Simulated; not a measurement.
# BGeH5: rigid scan of one bond length in Python

Aim: a rigid scan of one bond length, for BGeH5, run from a script. SMILES: [BH2][GeH3].

Computed with an electronic-structure code, driven from Python. Level of theory: B3LYP/def2-SVP.

## 1. The system

Bond lengths: B1–Ge2 2.062 Å, B1–H3 1.231 Å, B1–H4 1.175 Å, Ge2–H5 1.562 Å, Ge2–H6 1.557 Å, Ge2–H7 1.581 Å. Angles: B1–Ge2–H5 109.9°, B1–Ge2–H6 110.8°, B1–Ge2–H7 107.7°, H5–Ge2–H6 109.8°, H5–Ge2–H7 109.4°, H6–Ge2–H7 109.1°, Ge2–B1–H3 114.6°, Ge2–B1–H4 118.4°, H3–B1–H4 127.0°.

The script holds or builds the structure itself.

## 2. Script

Contents of scan_bgeh5.py:

```python
from dataclasses import dataclass

import dft as az
import matplotlib.pyplot as plt
import numpy as np


@dataclass(frozen=True)
class Settings:
    basis: str = "def2-SVP"
    functional: str = "b3lyp"


opts = Settings()

GEOMETRY = """
B     0.02480   -1.22690    0.27330
Ge   -0.00050    0.78360   -0.18290
H    -1.08410   -1.76000    0.29750
H     1.06250   -1.74280    0.46740
H    -0.61930    1.00030   -1.60100
H    -0.81640    1.58070    0.87730
H     1.49430    1.29710   -0.17730
"""

system = az.Crystal.molecule()
for line in GEOMETRY.strip().splitlines():
    symbol, *xyz = line.split()
    system = system.atom(symbol, [float(v) for v in xyz])

symbols = [site.symbol for site in system.cartesian_sites]
start = np.array([site.position_ang for site in system.cartesian_sites])
axis = (start[6] - start[1]) / np.linalg.norm(start[6] - start[1])
moving = [6]
lengths, energies = [1.34, 1.45, 1.58, 1.74, 1.98, 2.37, 2.84, 3.48], []
for length in lengths:
    xyz = start.copy()
    xyz[moving] += (length - np.linalg.norm(start[6] - start[1])) * axis
    point = az.Crystal.molecule()
    for symbol, xyz in zip(symbols, xyz):
        point = point.atom(symbol, xyz.tolist())
    model = point.calculation()
    model = model.basis(gaussian=opts.basis)
    model = model.functional(opts.functional)
    model = model.spin("collinear")
    data = model.run(threads=1, pin="off").report
    energies.append(data["free_energy_ev"])
    print(f"r = {length:6.3f} A  E = {energies[-1]:.5f} eV  <S^2> = {abs(data['mean_field']['state']['spin_squared']):.3f}")

print("energy above the lowest point (eV):", [round(e - min(energies), 3) for e in energies])
plt.figure(figsize=(4.5, 3))
plt.plot(lengths, np.array(energies) - min(energies), "o-")
plt.xlabel("bond length (A)")
plt.ylabel("E - E(min) (eV)")
plt.tight_layout()
plt.savefig("scan.png", dpi=100)
```

## 3. The run

Launch:

```console
> python scan_bgeh5.py
```

What it wrote:

```text
r =  1.340 A  E = -57267.89502 eV  <S^2> = 0.000
r =  1.450 A  E = -57268.28545 eV  <S^2> = 0.000
r =  1.580 A  E = -57268.36620 eV  <S^2> = 0.000
r =  1.740 A  E = -57268.14411 eV  <S^2> = 0.000
r =  1.980 A  E = -57267.51675 eV  <S^2> = 0.000
r =  2.370 A  E = -57266.36537 eV  <S^2> = 0.000
r =  2.840 A  E = -57265.29306 eV  <S^2> = 0.384
r =  3.480 A  E = -57264.77889 eV  <S^2> = 0.852
energy above the lowest point (eV): [0.471, 0.081, 0.0, 0.222, 0.849, 2.001, 3.073, 3.587]
```

Wall time 28 s (1 thread of Arm Neoverse V2, shared host); peak memory 0.28 GiB.

Lines on the test bed's own set-up are left out of the output.

## 4. What each run gave

The 8 runs, in the order started:

| run | distance (Å) | energy from run 3 (eV) | <S²> | SCF cycles | CPU time (s) |
| --- | --- | --- | --- | --- | --- |
| 1 | 1.34 | 0.4712 | 0.00 | 14 | 2.5 |
| 2 | 1.45 | 0.0807 | 0.00 | 14 | 2.5 |
| 3 | 1.58 | 0.0000 | 0.00 | 13 | 2.5 |
| 4 | 1.74 | 0.2221 | 0.00 | 13 | 2.5 |
| 5 | 1.98 | 0.8494 | 0.00 | 14 | 2.6 |
| 6 | 2.37 | 2.0008 | 0.00 | 19 | 2.9 |
| 7 | 2.84 | 3.0731 | 0.38 | 33 | 5.4 |
| 8 | 3.48 | 3.5873 | 0.85 | 49 | 6.2 |

## 5. What came out

```
                  quantity     value
             runs compared         8
           range of energy  3.587 eV
lowest point, distance (Å)      1.58
```

**Reading.** The lowest point, at 1.58, lies inside the range. The ends stand 0.471 and 3.59 eV above it. The distance scanned is the script's pair 1, 6. <S²> moves from 0.00 to 0.85: along the scan the mean field breaks spin symmetry. Reading the output:
- The rest of the molecule is held rigid at a force-field or estimated start geometry, and the basis set is modest; single-reference methods fail as a bond breaks.
- b3lyp holds the VWN-RPA fit, as in Gaussian; the form of ORCA and Turbomole is b3lyp5.
